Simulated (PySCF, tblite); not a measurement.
# C₅H₁₁BBrF: geometry, infrared bands and NMR shifts

Aim: predict the infrared bands and NMR shifts of C₅H₁₁BBrF (`CC(C)CCB(F)Br`).

The runs use tblite 0.8.0 and PySCF 2.14.0, with density-fitted response routines of our own; the level of theory stands in each step. All values are computed, except where a source is named. Atoms are numbered from 0 throughout.

## 1. The starting structure

19 atoms, charge 0, multiplicity 1; geometry from: force field or distance geometry start.

Bonds of the start (Å): C0–C1 1.53, C1–C2 1.49, C1–C3 1.49, C3–C4 1.51, C4–B5 1.58, B5–F6 1.45, B5–Br7 2.00, C0–H8 1.11, C0–H9 1.11, C0–H10 1.10, C1–H11 1.13, C2–H12 1.13, C2–H13 1.13, C2–H14 1.09, C3–H15 1.13, C3–H16 1.10, C4–H17 1.10, C4–H18 1.13.

## 2. Relaxing the molecule with GFN2-xTB

Job settings and geometry (Å):

```
{"job": {"kind": "relax", "xc": "GFN2-xTB", "basis": "xTB"}, "charge": 0, "multiplicity": 1}
C     -0.604000    -1.368500    -1.441000
C     -0.786900    -0.603800    -0.124000
C     -1.784700     0.462800    -0.403600
C      0.584600    -0.122600     0.219000
C      0.700600     0.653200     1.511300
B      2.224600     1.052700     1.655600
F      3.170400     0.060500     2.115900
Br     2.948400     2.542600     0.531000
H     -1.411700    -2.120200    -1.575900
H     -0.574500    -0.629300    -2.263900
H      0.393500    -1.836100    -1.364100
H     -1.190200    -1.356700     0.608800
H     -2.325100     0.253000    -1.373000
H     -2.625900     0.386600     0.340500
H     -1.393700     1.476900    -0.507200
H      1.225800    -1.046300     0.334300
H      0.982100     0.443500    -0.630400
H      0.298000     0.140600     2.392200
H      0.159000     1.620300     1.307000
```

Command:

```
> OMP_NUM_THREADS=1 python probes_run.py task.json out
```

This one command runs all jobs of the session in turn.

The program printed:

```text
step      E/eV     max force
  0    -718.76489    3.348
  1    -719.27897    1.881
  2    -719.43264    1.882
  3    -719.50816    0.857
  4    -719.57663    0.603
  5    -719.59502    0.448
  6    -719.62980    0.365
  7    -719.64091    0.317
  8    -719.65544    0.355
  9    -719.66402    0.325
 10    -719.67425    0.248
 11    -719.68316    0.247
 12    -719.69159    0.218
 13    -719.69904    0.235
 14    -719.70663    0.268
 15    -719.71483    0.248
 16    -719.72327    0.175
 17    -719.73020    0.161
 18    -719.73594    0.192
 19    -719.74220    0.232
 20    -719.75006    0.245
 21    -719.75957    0.323
 22    -719.77021    0.317
 23    -719.78151    0.268
 24    -719.79322    0.232
 25    -719.80405    0.225
 26    -719.81201    0.169
 27    -719.81779    0.161
 28    -719.82295    0.167
 29    -719.82741    0.194
 30    -719.83057    0.144
 31    -719.83215    0.171
 32    -719.83451    0.127
 33    -719.83682    0.100
 34    -719.84038    0.104
 35    -719.84173    0.093
 36    -719.84329    0.093
 37    -719.84536    0.124
 38    -719.84872    0.175
 39    -719.85251    0.152
 40    -719.85574    0.127
 41    -719.85833    0.120
 42    -719.86121    0.147
 43    -719.86448    0.179
 44    -719.86731    0.136
 45    -719.86820    0.207
 46    -719.87131    0.099
 47    -719.87336    0.095
 48    -719.87729    0.116
 49    -719.87942    0.082
 50    -719.88078    0.083
 51    -719.88228    0.078
 52    -719.88387    0.088
 53    -719.88583    0.107
 54    -719.88750    0.105
 55    -719.88889    0.080
 56    -719.88987    0.106
 57    -719.89073    0.082
 58    -719.89129    0.047
 59    -719.89161    0.042
 60    -719.89199    0.040
 61    -719.89243    0.044
 62    -719.89288    0.038
 63    -719.89327    0.040
 64    -719.89362    0.043
 65    -719.89398    0.045
 66    -719.89433    0.040
 67    -719.89462    0.035
 68    -719.89486    0.038
 69    -719.89507    0.033
 70    -719.89526    0.028
 71    -719.89540    0.028
 72    -719.89550    0.027
 73    -719.89560    0.023
 74    -719.89570    0.026
 75    -719.89581    0.025
 76    -719.89595    0.036
 77    -719.89615    0.040
 78    -719.89642    0.043
 79    -719.89676    0.041
 80    -719.89714    0.051
 81    -719.89759    0.064
 82    -719.89813    0.075
 83    -719.89866    0.059
 84    -719.89911    0.047
 85    -719.89947    0.044
 86    -719.89982    0.043
 87    -719.90016    0.040
 88    -719.90043    0.042
 89    -719.90063    0.043
 90    -719.90085    0.038
 91    -719.90115    0.065
 92    -719.90157    0.064
 93    -719.90201    0.114
 94    -719.90245    0.063
 95    -719.90278    0.049
 96    -719.90303    0.030
 97    -719.90322    0.031
 98    -719.90334    0.050
 99    -719.90341    0.026
100    -719.90350    0.022
101    -719.90362    0.028
102    -719.90369    0.019
103    -719.90379    0.020
104    -719.90392    0.023
105    -719.90413    0.033
106    -719.90439    0.033
107    -719.90461    0.029
108    -719.90468    0.088
109    -719.90488    0.032
110    -719.90500    0.034
111    -719.90521    0.046
112    -719.90540    0.049
113    -719.90564    0.039
114    -719.90584    0.036
115    -719.90599    0.039
116    -719.90610    0.034
117    -719.90623    0.027
118    -719.90649    0.041
119    -719.90683    0.051
120    -719.90744    0.052
121    -719.90802    0.077
122    -719.90872    0.063
123    -719.90923    0.121
124    -719.90975    0.042
125    -719.91009    0.032
126    -719.91050    0.059
127    -719.91063    0.022
128    -719.91076    0.019
129    -719.91096    0.017
130    -719.91100    0.015
131    -719.91106    0.014
132    -719.91109    0.014
133    -719.91113    0.012
134    -719.91117    0.014
135    -719.91121    0.017
136    -719.91127    0.019
137    -719.91135    0.025
138    -719.91150    0.029
139    -719.91173    0.037
140    -719.91205    0.042
141    -719.91244    0.041
142    -719.91281    0.062
143    -719.91310    0.069
144    -719.91350    0.033
145    -719.91388    0.027
146    -719.91408    0.031
147    -719.91420    0.018
148    -719.91428    0.023
149    -719.91435    0.023
150    -719.91439    0.018
151    -719.91442    0.015
152    -719.91446    0.013
153    -719.91451    0.015
154    -719.91455    0.017
155    -719.91461    0.016
156    -719.91466    0.015
157    -719.91472    0.015
158    -719.91481    0.022
159    -719.91496    0.027
160    -719.91523    0.036
161    -719.91569    0.047
162    -719.91549    0.160
163    -719.91670    0.077
164    -719.91719    0.040
165    -719.91785    0.065
166    -719.91826    0.053
167    -719.91880    0.035
168    -719.91913    0.028
169    -719.91932    0.030
170    -719.91943    0.038
171    -719.91952    0.037
172    -719.91962    0.026
173    -719.91976    0.021
174    -719.91985    0.020
175    -719.91996    0.015
176    -719.92002    0.019
177    -719.92008    0.020
178    -719.92015    0.017
179    -719.92021    0.011
180    -719.92024    0.013
181    -719.92025    0.012
182    -719.92026    0.008
```

The steps of the relaxation: (not every step is listed)

```csv
step,energy from step 0 (eV),largest force (eV/Å)
0,0.0000,3.3481
1,-0.5141,1.8806
2,-0.6677,1.8818
3,-0.7433,0.8571
4,-0.8117,0.6031
5,-0.8301,0.4481
6,-0.8649,0.3647
7,-0.8760,0.3171
8,-0.8905,0.3550
24,-1.0283,0.2319
40,-1.0908,0.1270
56,-1.1250,0.1057
72,-1.1306,0.0269
88,-1.1355,0.0421
104,-1.1390,0.0229
120,-1.1425,0.0517
136,-1.1464,0.0187
152,-1.1496,0.0132
168,-1.1542,0.0277
177,-1.1552,0.0202
178,-1.1553,0.0170
179,-1.1553,0.0108
180,-1.1553,0.0126
181,-1.1554,0.0117
182,-1.1554,0.0081
```

Distances of close pairs at the start and the end, largest changes first:

| bond | before (Å) | after (Å) | change (Å) |
| --- | --- | --- | --- |
| B5–F6 | 1.446 | 1.318 | -0.127 |
| B5–Br7 | 2.002 | 1.878 | -0.124 |
| C2–H12 | 1.130 | 1.087 | -0.042 |
| C1–C2 | 1.487 | 1.527 | +0.040 |
| C1–C3 | 1.493 | 1.533 | +0.040 |
| C2–H13 | 1.126 | 1.087 | -0.038 |
| C3–H15 | 1.130 | 1.093 | -0.037 |
| C4–H18 | 1.127 | 1.096 | -0.031 |

The next job starts from the end point, and lists it.

## 3. Vibrational analysis with GFN2-xTB

Job settings and geometry (Å):

```
{"job": {"kind": "ir", "xc": "GFN2-xTB", "basis": "xTB"}, "charge": 0, "multiplicity": 1}
C     -0.664374    -1.379562    -1.614567
C     -0.716358    -0.644677    -0.276373
C     -1.830008     0.399681    -0.300191
C      0.649971    -0.013741     0.015007
C      0.773403     0.559150     1.432514
B      2.187574     1.143690     1.813161
F      2.436488     1.526565     3.050035
Br     3.601886     1.361093     0.596823
H     -1.619365    -1.853596    -1.828344
H     -0.439502    -0.683279    -2.419398
H      0.104698    -2.148430    -1.602377
H     -0.937653    -1.374208     0.511547
H     -2.775973    -0.066879    -0.564980
H     -1.952858     0.873751     0.670509
H     -1.611038     1.169416    -1.037502
H      1.420819    -0.776256    -0.125620
H      0.839233     0.776557    -0.715792
H      0.494200    -0.212358     2.159572
H      0.029053     1.352333     1.568401
```

The program printed:

```text
mode    cm-1     km/mol
  1      17.6      0.10
  2      62.1      2.77
  3      77.8      1.79
  4      86.5      0.55
  5     191.9      0.15
  6     206.4      0.06
  7     231.1      0.28
  8     275.6      8.87
  9     338.2      7.72
 10     355.5     27.49
 11     393.2      5.51
 12     425.9      1.69
 13     463.5      1.40
 14     562.8     12.52
 15     721.4     70.61
 16     871.0      3.37
 17     905.8     15.48
 18     948.1      2.76
 19     977.9     41.75
 20     989.2      5.33
 21     998.0    176.88
 22    1052.1      7.13
 23    1089.0     18.60
 24    1146.3      1.81
 25    1183.9      5.44
 26    1194.5      7.95
 27    1214.8    124.58
 28    1267.9    141.34
 29    1276.0     72.39
 30    1317.9     56.59
 31    1342.4     10.85
 32    1372.8      0.84
 33    1411.4      6.76
 34    1424.4      4.10
 35    1453.3     16.29
 36    1488.0      2.58
 37    1498.2      0.48
 38    1501.8      1.41
 39    1506.2      3.60
 40    1513.7      4.75
 41    2919.8      7.43
 42    2921.8     42.79
 43    2948.9     11.57
 44    2964.0     42.32
 45    2978.4     50.95
 46    3028.2     12.33
 47    3030.8     25.66
 48    3035.0     70.91
 49    3035.7     51.01
 50    3041.5     41.60
 51    3043.6     36.71
```

Which atoms move in the most intense modes:

```csv
cm⁻¹,km/mol,atoms
721,70.6,"H18 22 %, H17 21 %, C4 18 %, B5 14 %"
998,176.9,"B5 50 %, C4 19 %"
1215,124.6,"B5 30 %, H17 17 %, F6 14 %"
1268,141.3,"H16 31 %, B5 20 %, H18 11 %"
1276,72.4,"H15 32 %, H17 15 %, H11 14 %, B5 11 %"
1318,56.6,"H11 43 %, C1 15 %"
3035,70.9,"H9 51 %, H8 29 %, H14 10 %"
3036,51.0,"H10 53 %, H13 25 %"
```

## 4. Shielding tensors: PBE0/pcSseg-1

Settings changed since step 3:

```diff
@@ -1,2 +1,2 @@
-{"job": {"kind": "ir", "xc": "GFN2-xTB", "basis": "xTB"}, "charge": 0, "multiplicity": 1}
+{"job": {"kind": "nmr", "xc": "PBE0", "basis": "pcSseg-1"}, "charge": 0, "multiplicity": 1}
 C     -0.664374    -1.379562    -1.614567
```

Method: GIAO PBE0/pcSseg-1 NMR shielding, non-relativistic, gas phase.

The program printed:

```text
coarse grid: 70904 points
cycle   1  E = -2895.0517083688  dE = -4.662e-01  |g| = 8.949e-01  |ddm| = 3.768e+00
cycle   2  E = -2895.0136119448  dE =  3.810e-02  |g| = 8.616e-01  |ddm| = 9.690e-01
cycle   3  E = -2895.1284732423  dE = -1.149e-01  |g| = 2.140e-01  |ddm| = 6.536e-01
cycle   4  E = -2895.1348294457  dE = -6.356e-03  |g| = 5.365e-02  |ddm| = 1.385e-01
cycle   5  E = -2895.1353297124  dE = -5.003e-04  |g| = 1.042e-02  |ddm| = 4.372e-02
cycle   6  E = -2895.1353532626  dE = -2.355e-05  |g| = 2.022e-03  |ddm| = 1.046e-02
cycle   7  E = -2895.1353540632  dE = -8.007e-07  |g| = 7.315e-04  |ddm| = 2.254e-03
final grid: 151024 points
cycle   8  E = -2895.1353009036  dE = -1.228e-07  |g| = 8.598e-04  |ddm| = 3.050e-03
cycle   9  E = -2895.1353008242  dE =  7.939e-08  |g| = 1.035e-03  |ddm| = 1.531e-03
cycle  10  E = -2895.1353010809  dE = -2.567e-07  |g| = 4.818e-05  |ddm| = 8.460e-04
cycle  11  E = -2895.1353010814  dE = -5.111e-10  |g| = 1.158e-05  |ddm| = 5.249e-05
converged SCF energy = -2895.1353010814

GIAO shielding tensors (ppm)
atom      isotropic    diamagn.    paramagn.     s11        s22        s33       span
  0 C      160.190     247.233     -87.043    139.476    153.443    187.650     48.174
  1 C      152.558     246.007     -93.449    141.579    153.599    162.496     20.916
  2 C      164.808     248.604     -83.796    148.348    159.199    186.877     38.529
  3 C      146.895     250.964    -104.069    129.065    135.861    175.759     46.694
  4 C      162.312     253.724     -91.412    149.093    160.096    177.747     28.654
  5 B       46.274     190.143    -143.869     -2.779     70.154     71.446     74.225
  6 F      165.469     460.360    -294.891     -0.634    105.758    391.283    391.917
  7 Br    2298.197    3124.825    -826.627   1687.036   2545.842   2661.714    974.678
  8 H       30.574      29.815       0.759     25.949     27.990     37.783     11.834
  9 H       30.883      30.825       0.058     27.623     29.111     35.914      8.291
 10 H       30.549      30.565      -0.016     26.055     28.639     36.955     10.900
 11 H       30.462      33.345      -2.883     27.074     29.063     35.248      8.174
 12 H       30.680      30.458       0.222     26.212     28.086     37.742     11.530
 13 H       30.333      31.576      -1.243     24.853     30.075     36.071     11.218
 14 H       31.331      31.534      -0.203     28.021     29.347     36.624      8.602
 15 H       30.076      34.290      -4.215     24.240     31.682     34.306     10.066
 16 H       30.561      34.289      -3.729     25.694     31.624     34.364      8.670
 17 H       30.658      31.668      -1.010     25.622     30.495     35.857     10.235
 18 H       30.191      32.034      -1.843     24.672     31.447     34.454      9.781
```

Run time: 80 s. Hardware: 1 thread of Arm Neoverse N1, shared host; peak memory 1 GiB.

Shifts follow as δ = σ(reference) − σ, with reference shieldings (ppm) from runs at the same level and on the same kind of geometry: 1H TMS 31.72, 13C TMS 186.9, 19F CFCl3 170.9, 11B BF3·OEt2 100.1, 79Br HBr 2622. The references are single molecules in the gas phase, so shifts against H2O, NH3, PH3, H3PO4 or CFCl3 are not on the usual liquid scales and can be off by tens of ppm. Atoms listed in one row are averaged.

```
                     atoms                         environment  σ (ppm)  δ (ppm)  δ scaled to CDCl3
                        C3                             sp3 CH2    146.9     40.0               37.2
                        C1                              sp3 CH    152.6     34.4               31.6
                        C4                 sp3 CH2 bonded to B    162.3     24.6               22.1
                    C0, C2                       methyl carbon    162.5     24.4               21.9
                  H15, H16              hydrogen on an sp3 CH2    30.32     1.40               1.42
                  H17, H18  hydrogen on an sp3 CH2 bonded to B    30.42     1.29               1.32
                       H11               hydrogen on an sp3 CH    30.46     1.25               1.29
H8, H9, H10, H12, H13, H14         hydrogen on a methyl carbon    30.73     0.99               1.04
                        B5            boron bonded to C, Br, F     46.3     53.8                  –
                        F6                fluorine bonded to B    165.5      5.5                  –
                       Br7                 bromine bonded to B     2298      324                  –
```

The scaled column applies a straight-line fit of computed shieldings to shifts measured in CDCl3, with any fitted terms for Cl, Br or S neighbours, and one for carbons that bear F (root-mean-square error 0.16 ppm for H, 1.9 ppm for C).

The run also stored atomic charges by several schemes (e):

| atoms | Mulliken | IAO | Hirshfeld | ESP fit |
| --- | --- | --- | --- | --- |
| C0, C2 | -0.21 | -0.42 | -0.12 | -0.59 |
| C1 | -0.38 | -0.09 | -0.02 | 0.50 |
| C3 | -0.20 | -0.24 | -0.07 | -0.14 |
| C4 | -0.45 | -0.43 | -0.15 | -0.05 |
| B5 | 0.63 | 0.40 | 0.23 | 0.36 |
| F6 | -0.26 | -0.30 | -0.13 | -0.24 |
| Br7 | -0.22 | -0.02 | -0.04 | -0.13 |

Mayer bond orders: C0–C1 1.05, C1–C2 1.02, C1–C3 1.01, C3–C4 1.03, C4–B5 1.00, B5–F6 1.16, B5–Br7 1.11.

## 5. Summary of results

```
                                                               quantity                       value
                              strongest single infrared mode (GFN2-xTB)        998 cm⁻¹, 177 km/mol
                                           zero-point energy (GFN2-xTB)               97.6 kcal/mol
13C shifts against TMS (PBE0/pcSseg-1, means over atoms taken as alike)  40.0, 34.4, 24.6, 24.4 ppm
 1H shifts against TMS (PBE0/pcSseg-1, means over atoms taken as alike)  1.40, 1.29, 1.25, 0.99 ppm
                            11B shifts against BF3·OEt2 (PBE0/pcSseg-1)                    53.8 ppm
                               19F shifts against CFCl3 (PBE0/pcSseg-1)                     5.5 ppm
                                79Br shifts against HBr (PBE0/pcSseg-1)                     324 ppm
```

In words: Over 182 steps the energy fell by 1.155 eV; of the close pairs, B5–F6 changed most, 1.446 to 1.318 Å. All 51 modes are real, so the xTB geometry is a minimum. GFN2-xTB is a fitted tight-binding method: band positions and strengths are rough. Its intensities can rank the bands wrongly. At PBE0/pcSseg-1: Shielding is most anisotropic at Br7 (span 975 ppm, paramagnetic term -827 ppm). Spin-orbit coupling is left out, which matters for shieldings and couplings at and beside the heavy atoms.
